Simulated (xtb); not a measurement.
# CH5N3Si (SMILES N[SiH]1N=CN1): a chain of runs

Wanted: a geometry optimisation (GFN1-xTB), then the harmonic vibrations of CH5N3Si. 

The calculation is run with xtb 6.7.1.

6 further runs of the same task are left out: 2 that didn't finish, 4 set aside as unsound or not needed.

## 1. Starting point

CH5N3Si has 10 atoms, charge 0, and is taken as a singlet. As SMILES, `N[SiH]1N=CN1`. The shape comes from a force field and isn't a relaxed structure. This is one conformer, not always the lowest. The run starts from this shape.

Bond lengths: N1–Si2 1.682 Å, Si2–N3 1.685 Å, N3–C4 1.304 Å, Si2–N5 1.658 Å, C4–N5 1.373 Å, N1–H6 0.978 Å, N1–H7 0.982 Å, Si2–H8 1.425 Å, C4–H9 1.032 Å, N5–H10 0.977 Å. Some angles: N1–Si2–N3 102.5°, N1–Si2–N5 106.4°, N3–Si2–N5 75.7°, Si2–N3–C4 92.7°, N3–C4–N5 100.0°, Si2–N5–C4 91.5°, N1–Si2–H8 125.5°, N3–Si2–H8 117.3°, N5–Si2–H8 117.9°, Si2–N1–H6 107.1°.

## 2. A geometry optimisation at GFN1-xTB (ALPB dioxane) (run 1)

coord reads:

```
$coord
      0.616617634465      1.835490984849      2.783377608961  n
     -1.308635341303      0.372842964389      0.721308461770  si
      0.133036719174     -2.437368755542      0.310293029664  n
      0.956390391673     -1.820373175852     -1.929599345855  c
      0.058203564638      0.608869757354     -2.088525312936  n
      2.288080391697      1.921473523519      1.998952294629  h
      0.718851817808      0.811826343139      4.327283852781  h
     -4.000172260608      0.379834951050      0.819385247638  h
      1.768972625262     -2.752575073130     -3.438545656369  h
     -1.074498274462      0.983035530030     -3.498449974520  h
$end
```

Command:

```sh
$ xtb coord -o tight --gfn 1 --json --alpb dioxane > out.txt
```

The log of the run:

```text
* xtb version 6.7.1
   ID    Z sym.   atoms
    1    7 n      1, 3, 5
    2   14 si     2
    3    6 c      4
    4    1 h      6-10

           -------------------------------------------------
          |                Calculation Setup                |
           -------------------------------------------------

          program call               : xtb coord -o tight --gfn 1 --json --alpb dioxane
          coordinate file            : coord
          omp threads                :                     1

           -------------------------------------------------
          |                 G F N 1 - x T B                 |
           -------------------------------------------------

      * Hamiltonian:
        H0-scaling (s, p, d)           1.850000    2.250000    2.000000
        zeta-weighting                 0.000000
      * Dispersion:
        s8                             2.400000
        a1                             0.630000
        a2                             5.000000
        s9                             0.000000
      * Repulsion:
        kExp                           1.500000
        rExp                           1.000000
      * Coulomb:
        alpha                          2.000000
        third order                    atomic
        anisotropic                    false
      * Halogen bond correction:
        rad-scale                      1.300000
        damping                        0.440000

      * Solvation model:               ALPB
        Solvent                        dioxane
        Parameter file                 internal GFN1-xTB/ALPB
        Dielectric constant                2.2099E+00
        Reference state                gsolv [1 M gas/solution]
        Free energy shift                  2.6303E-03 Eh       1.6505E+00 kcal/mol
        Temperature                        2.9815E+02 K
        Density                            1.0300E+00 kg/L
        Solvent mass                       8.8110E+01 g/mol
        Interaction kernel             P16
        Born radius scaling (c1)           1.0935E+00
        Born radii integrator          GBOBC
        Born offset                        0.0000E+00 a0       0.0000E+00 AA
        H-bond correction              true
        Ion screening                  false
        Surface tension                    1.0000E-05 Eh       1.5569E+01 dyn/cm
        Grid points                               230 per atom

          ...................................................
          :                      SETUP                      :
          :.................................................:
          :  # basis functions                  36          :
          :  # atomic orbitals                  35          :
          :  # shells                           21          :
          :  # electrons                        28          :
          :  # halogen bonds                     0          :
          :  max. iterations                   250          :
          :  Hamiltonian                  GFN1-xTB          :
          :  restarted?                      false          :
          :  GBSA solvation                   true          :
          :  PC potential                    false          :
          :  electronic temp.          300.0000000     K    :
          :  accuracy                    1.0000000          :
          :  -> integral cutoff          0.2500000E+02      :
          :  -> integral neglect         0.1000000E-07      :
          :  -> SCF convergence          0.1000000E-05 Eh   :
          :  -> wf. convergence          0.2000000E-04 e    :
          :  Broyden damping             0.4000000          :
          :  net charge                          0          :
          :  unpaired electrons                  0          :
          ...................................................

 iter      E             dE          RMSdq      gap      omega  full diag
   1    -16.4180799 -0.164181E+02  0.796E+00    3.42       0.0  T
   2    -16.4491415 -0.310617E-01  0.475E+00    2.57       1.0  T
   3    -16.4399961  0.914544E-02  0.181E+00    3.18       1.0  T
[... 6 lines of this table left out ...]
  10    -16.4555021 -0.203499E-10  0.288E-05    2.81    1096.8  T

   *** convergence criteria satisfied after 10 iterations ***

         #    Occupation            Energy/Eh            Energy/eV
      -------------------------------------------------------------
         1        2.0000           -0.7518755             -20.4596
       ...           ...                  ...                  ...
         8        2.0000           -0.4940596             -13.4440
         9        2.0000           -0.4901930             -13.3388
        10        2.0000           -0.4698038             -12.7840
[... 8 lines of this table left out ...]
        19                         -0.0808790              -2.2008
       ...                                ...                  ...
        35                          1.8178958              49.4675
      -------------------------------------------------------------
                  HL-Gap            0.1030942 Eh            2.8053 eV
             Fermi-level           -0.2981519 Eh           -8.1131 eV

[... 12 lines left out ...]
         :: total energy             -16.231464722533 Eh    ::
[... 45 lines left out ...]
          :   grad. convergence          0.8000000E-03 Eh/α :
[... 43 lines left out ...]
 * total energy  :   -16.2694173 Eh     change       -0.3795258E-01 Eh
[... 33 lines left out ...]
 * total energy  :   -16.2920748 Eh     change       -0.5865839E-02 Eh
[... 33 lines left out ...]
 * total energy  :   -16.2996474 Eh     change       -0.3754991E-02 Eh
[... 33 lines left out ...]
 * total energy  :   -16.3052785 Eh     change       -0.2234190E-02 Eh
[... 33 lines left out ...]
 * total energy  :   -16.3062618 Eh     change        0.2332109E-04 Eh
[... 35 lines left out ...]
 * total energy  :   -16.3068615 Eh     change        0.8233739E-04 Eh
[... 36 lines left out ...]
 * total energy  :   -16.3070999 Eh     change       -0.2188854E-04 Eh
[... 35 lines left out ...]
 * total energy  :   -16.3071950 Eh     change       -0.5966163E-04 Eh
[... 35 lines left out ...]
 * total energy  :   -16.3073171 Eh     change       -0.7801836E-04 Eh
[... 35 lines left out ...]
 * total energy  :   -16.3074727 Eh     change       -0.7447601E-04 Eh
[... 46 lines left out ...]
 * total energy  :   -16.3075832 Eh     change       -0.5461902E-04 Eh
[... 37 lines left out ...]
 * total energy  :   -16.3077384 Eh     change       -0.6448537E-04 Eh
[... 35 lines left out ...]
 * total energy  :   -16.3078353 Eh     change       -0.5254647E-04 Eh
[... 35 lines left out ...]
 * total energy  :   -16.3079498 Eh     change       -0.6597088E-04 Eh
[... 37 lines left out ...]
 * total energy  :   -16.3081140 Eh     change       -0.1111933E-03 Eh
[... 36 lines left out ...]
 * total energy  :   -16.3081878 Eh     change       -0.5371473E-04 Eh
[... 36 lines left out ...]
 * total energy  :   -16.3082210 Eh     change       -0.2126360E-04 Eh
[... 34 lines left out ...]
 * total energy  :   -16.3082460 Eh     change       -0.1236429E-04 Eh
[... 35 lines left out ...]
 * total energy  :   -16.3082569 Eh     change       -0.5005689E-05 Eh
[... 33 lines left out ...]
 * total energy  :   -16.3082604 Eh     change       -0.1296002E-05 Eh
[... 21 lines left out ...]
   *** GEOMETRY OPTIMIZATION CONVERGED AFTER 41 ITERATIONS ***
[... 18 lines left out ...]
 final structure:
[... 59 lines left out ...]
          :  -> SCF convergence          0.1000000E-05 Eh   :
[... 11 lines left out ...]
   *** convergence criteria satisfied after 3 iterations ***
[... 16 lines left out ...]
 SCC (total)                   0 d,  0 h,  0 min,  0.007 sec
 SCC setup                      ...        0 min,  0.000 sec (  3.904%)
 Dispersion                     ...        0 min,  0.000 sec (  0.629%)
 classical contributions        ...        0 min,  0.000 sec (  0.225%)
 integral evaluation            ...        0 min,  0.002 sec ( 29.789%)
 iterations                     ...        0 min,  0.001 sec ( 10.442%)
 molecular gradient             ...        0 min,  0.004 sec ( 53.354%)
 printout                       ...        0 min,  0.000 sec (  1.445%)

         :::::::::::::::::::::::::::::::::::::::::::::::::::::
         ::                     SUMMARY                     ::
         :::::::::::::::::::::::::::::::::::::::::::::::::::::
         :: total energy             -16.308260876106 Eh    ::
         :: total w/o Gsasa/hb       -16.307045804280 Eh    ::
         :: gradient norm              0.000476992315 Eh/a0 ::
         :: HOMO-LUMO gap              3.826804775068 eV    ::
         ::.................................................::
         :: SCC energy               -16.478428044196 Eh    ::
         :: -> electrostatic           0.070336299062 Eh    ::
         :: -> Gsolv                  -0.015573201268 Eh    ::
         ::    -> Gelec               -0.014358129443 Eh    ::
         ::    -> Gsasa               -0.002582260752 Eh    ::
         ::    -> Ghb                 -0.001263110531 Eh    ::
         ::    -> Gshift               0.002630299458 Eh    ::
         :: repulsion energy           0.173402987509 Eh    ::
         :: dispersion energy         -0.003235819419 Eh    ::
         :: halogen bond corr.         0.000000000000 Eh    ::
         :: add. restraining           0.000000000000 Eh    ::
         :: total charge              -0.000000000000 e     ::
         :::::::::::::::::::::::::::::::::::::::::::::::::::::

           -------------------------------------------------
          |                Property Printout                |
           -------------------------------------------------

    * Orbital Energies and Occupations

         #    Occupation            Energy/Eh            Energy/eV
      -------------------------------------------------------------
         1        2.0000           -0.7454556             -20.2849
         2        2.0000           -0.7360174             -20.0281
         3        2.0000           -0.7020520             -19.1038
[... 21 lines of this table left out ...]
        25                          0.0750837               2.0431
       ...                                ...                  ...
        35                          1.6171797              44.0057
      -------------------------------------------------------------
                  HL-Gap            0.1406325 Eh            3.8268 eV
             Fermi-level           -0.3054856 Eh           -8.3127 eV

  Mulliken/CM5 charges         n(s)   n(p)   n(d)
     1n    -0.48396 -0.89958   1.427  4.057  0.000
     2si    0.43740  0.41518   1.068  1.560  0.934
     3n    -0.52595 -0.65615   1.564  3.962  0.000
[... 6 lines of this table left out ...]
    10h     0.22752  0.42360   0.772  0.000  0.000

Wiberg/Mayer (AO) data.
largest (>0.10) Wiberg bond orders for each atom

 ---------------------------------------------------------------------------
     #   Z sym  total        # sym  WBO       # sym  WBO       # sym  WBO
 ---------------------------------------------------------------------------
     1   7 n    3.242 --     2 si   1.369     7 h    0.906     6 h    0.905
     2  14 si   4.776 --     1 n    1.369     3 n    1.156     5 n    0.997
                             8 h    0.938     4 c    0.217
     3   7 n    2.986 --     4 c    1.565     2 si   1.156     5 n    0.189
     4   6 c    3.938 --     3 n    1.565     5 n    1.173     9 h    0.966
                             2 si   0.217
     5   7 n    3.321 --     4 c    1.173     2 si   0.997    10 h    0.917
                             3 n    0.189
     6   1 h    0.950 --     1 n    0.905
     7   1 h    0.949 --     1 n    0.906
     8   1 h    0.997 --     2 si   0.938
     9   1 h    1.010 --     4 c    0.966
    10   1 h    0.951 --     5 n    0.917
 ---------------------------------------------------------------------------

Topologies differ in total number of bonds
Writing topology from bond orders to xtbtopo.mol

 dipole moment from electron density (au)
     X       Y       Z
  -0.0754   1.6347  -0.5573  total (Debye):    4.394

           -------------------------------------------------
          |                Geometry Summary                 |
           -------------------------------------------------

      molecular mass/u    :       87.1560480
   center of mass at/Å    :       -0.0134799      -0.2192347       0.0257622
  moments of inertia/u·Å² :        0.5276022E+02   0.1443584E+03   0.1698610E+03
rotational constants/cm⁻¹ :        0.3195141E+00   0.1167763E+00   0.9924371E-01

 * 10 selected distances

     #   Z          #   Z                                           value/Å
     1   7 n        2  14 si                                      1.7050145
     2  14 si       3   7 n                                       1.7740484
     3   7 n        4   6 c                                       1.3094062
     2  14 si       5   7 n                                       1.7988649 (max)
     4   6 c        5   7 n                                       1.3830495
     1   7 n        6   1 h                                       1.0071200
     1   7 n        7   1 h                                       1.0053919
     2  14 si       8   1 h                                       1.4335191
     4   6 c        9   1 h                                       1.0857934
     5   7 n       10   1 h                                       1.0021362 (min)

 * 5 distinct bonds (by element types)

   Z      Z             #   av. dist./Å        max./Å        min./Å
   1 H    6 C           1     1.0857934     1.0857934     1.0857934
   1 H    7 N           3     1.0048827     1.0071200     1.0021362
   6 C    7 N           2     1.3462278     1.3830495     1.3094062
   1 H   14 Si          1     1.4335191     1.4335191     1.4335191
   7 N   14 Si          3     1.7593093     1.7988649     1.7050145

optimized geometry written to: xtbopt.coord

           -------------------------------------------------
          | TOTAL ENERGY              -16.308260876106 Eh   |
          | GRADIENT NORM               0.000476992315 Eh/α |
          | HOMO-LUMO GAP               3.826804775068 eV   |
           -------------------------------------------------

------------------------------------------------------------------------
------------------------------------------------------------------------
 total:
 * wall-time:     0 d,  0 h,  0 min,  0.319 sec
 *  cpu-time:     0 d,  0 h,  0 min,  0.319 sec
 * ratio c/w:     1.000 speedup
 SCF:
 * wall-time:     0 d,  0 h,  0 min,  0.009 sec
 *  cpu-time:     0 d,  0 h,  0 min,  0.009 sec
 * ratio c/w:     1.000 speedup
 ANC optimizer:
 * wall-time:     0 d,  0 h,  0 min,  0.304 sec
 *  cpu-time:     0 d,  0 h,  0 min,  0.304 sec
 * ratio c/w:     1.000 speedup
```

Standard error:

```text
normal termination of xtb
```

It took 0.34 s on 1 thread of Intel Xeon Platinum 8375C at 2.90GHz (Ice Lake), shared host.

Step by step:

```csv
step,energy from the first frame kept (eV)
0,0.0000
2,-1.4897
4,-1.7532
6,-1.9478
8,-2.0360
10,-2.0539
12,-2.0575
14,-2.0591
16,-2.0619
18,-2.0663
20,-2.0698
22,-2.0738
24,-2.0767
26,-2.0795
28,-2.0827
30,-2.0863
32,-2.0881
34,-2.0890
36,-2.0895
38,-2.0897
40,-2.0897
```

After the run. Bond lengths: N1–Si2 1.705 Å, Si2–N3 1.774 Å, N3–C4 1.309 Å, Si2–N5 1.799 Å, C4–N5 1.383 Å, N1–H6 1.007 Å, N1–H7 1.005 Å, Si2–H8 1.434 Å, C4–H9 1.086 Å, N5–H10 1.002 Å. Some angles: N1–Si2–N3 119.1°, N1–Si2–N5 120.9°, N3–Si2–N5 77.3°, Si2–N3–C4 86.6°, N3–C4–N5 112.0°, Si2–N5–C4 83.5°, N1–Si2–H8 107.6°, N3–Si2–H8 118.9°, N5–Si2–H8 110.7°, Si2–N1–H6 127.0°.

## 3. Vibrational wavenumbers at GFN1-xTB (ALPB dioxane) (run 2)

mol.coord reads:

```
$coord
      0.680528172000      1.641945235165      3.140309079381  n
     -0.802887938570     -0.105522306799      0.876001442332  si
      0.601575414513     -2.970347111732     -0.153237891446  n
      0.536682219394     -2.012218172024     -2.433702686861  c
     -0.246836026399      0.481143168591     -2.425860323443  n
      2.543250110305      1.666757339181      3.529819428188  h
     -0.177369694057      2.899482382058      4.277111624172  h
     -3.456101212067     -0.068937209026      1.421546477250  h
      1.040464306958     -3.001111853041     -4.159495070175  h
     -0.562458083734      1.371865577433     -4.067011873636  h
$end
```

Command:

```sh
$ xtb mol.coord --json --hess --alpb dioxane --gfn 1 --parallel 1 > out.txt
```

The log of the run, shortened:

```text
* xtb version 6.7.1
[...]
      * Solvation model:               ALPB
        Solvent                        dioxane
[...]
        Solvent mass                       8.8110E+01 g/mol
[...]
          :  # basis functions                  36          :
[...]
          :  # electrons                        28          :
[...]
          :  Hamiltonian                  GFN1-xTB          :
[...]
          :  net charge                          0          :
          :  unpaired electrons                  0          :
[...]
   *** convergence criteria satisfied after 11 iterations ***
[...]
         ::                     SUMMARY                     ::
         :::::::::::::::::::::::::::::::::::::::::::::::::::::
         :: total energy             -16.308260878755 Eh    ::
         :: total w/o Gsasa/hb       -16.307045805266 Eh    ::
         :: gradient norm              0.000471741013 Eh/a0 ::
         :: HOMO-LUMO gap              3.826814242962 eV    ::
         ::.................................................::
         :: SCC energy               -16.478428024798 Eh    ::
         :: -> electrostatic           0.070336954282 Eh    ::
         :: -> Gsolv                  -0.015573244835 Eh    ::
         ::    -> Gelec               -0.014358171345 Eh    ::
         ::    -> Gsasa               -0.002582267962 Eh    ::
         ::    -> Ghb                 -0.001263104985 Eh    ::
         ::    -> Gshift               0.002630299458 Eh    ::
         :: repulsion energy           0.173402965160 Eh    ::
         :: dispersion energy         -0.003235819118 Eh    ::
         :: halogen bond corr.         0.000000000000 Eh    ::
[...]
        14        2.0000           -0.3758014             -10.2261 (HOMO)
        15                         -0.2351689              -6.3993 (LUMO)
[...]
          | TOTAL ENERGY              -16.308260878599 Eh   |
          | TOTAL ENTHALPY            -16.232551004445 Eh   |
          | TOTAL FREE ENERGY         -16.269147004664 Eh   |
          | GRADIENT NORM               0.000471702496 Eh/α |
[...]
```

Standard error:

```text
normal termination of xtb
```

It also wrote vibspectrum:

```text
$vibrational spectrum
#  mode     symmetry     wave number   IR intensity    selection rules
#                         cm**(-1)      (km*mol⁻¹)        IR
     1                      -0.00         0.00000          -
     2                      -0.00         0.00000          -
     3                       0.00         0.00000          -
     4                       0.00         0.00000          -
     5                       0.00         0.00000          -
     6                       0.00         0.00000          -
     7        a            134.96         5.03522         YES
     8        a            173.29         4.30709         YES
     9        a            257.08         0.29935         YES
    10        a            362.95       141.97270         YES
    11        a            509.05       110.76772         YES
    12        a            516.85       241.63434         YES
    13        a            523.29       127.05580         YES
    14        a            547.68        32.86941         YES
    15        a            613.76       153.74957         YES
    16        a            648.46        80.64929         YES
    17        a            787.80       188.13231         YES
    18        a            817.60        45.95760         YES
    19        a            877.36         1.51453         YES
    20        a            897.60       288.02990         YES
    21        a           1056.50        99.75405         YES
    22        a           1169.69       362.73926         YES
    23        a           1239.16       156.93131         YES
    24        a           1445.96       309.05554         YES
    25        a           1503.83       152.87515         YES
    26        a           2294.27       178.95083         YES
    27        a           3053.81        59.37673         YES
    28        a           3489.25        14.11649         YES
    29        a           3538.30         1.56830         YES
    30        a           3555.54         7.98041         YES
$end
```

Wall time 0.47 s (1 thread of Intel Xeon Platinum 8375C at 2.90GHz (Ice Lake), shared host).

## 4. Outcome

```
                                    quantity         value
    run 1, GFN1-xTB: total energy at the end  -16.30826 Eh
              run 1, GFN1-xTB: dipole moment        4.39 D
                run 1, GFN1-xTB: HOMO energy     -10.23 eV
                run 1, GFN1-xTB: LUMO energy      -6.40 eV
              run 1, GFN1-xTB: HOMO–LUMO gap       3.83 eV
          run 1, GFN1-xTB: dispersion energy  -8.50 kJ/mol
 run 1, GFN1-xTB: solvent term in the energy  -40.9 kJ/mol
 run 2, GFN1-xTB: lowest harmonic wavenumber      135 cm⁻¹
run 2, GFN1-xTB: highest harmonic wavenumber     3556 cm⁻¹
          run 2, GFN1-xTB: zero-point energy  179.5 kJ/mol
```

The optimisation (run 1, GFN1-xTB) took 41 steps and changed the energy by -2.090 eV. All 24 modes (run 2, GFN1-xTB) are real, so the shape is a minimum at this level.
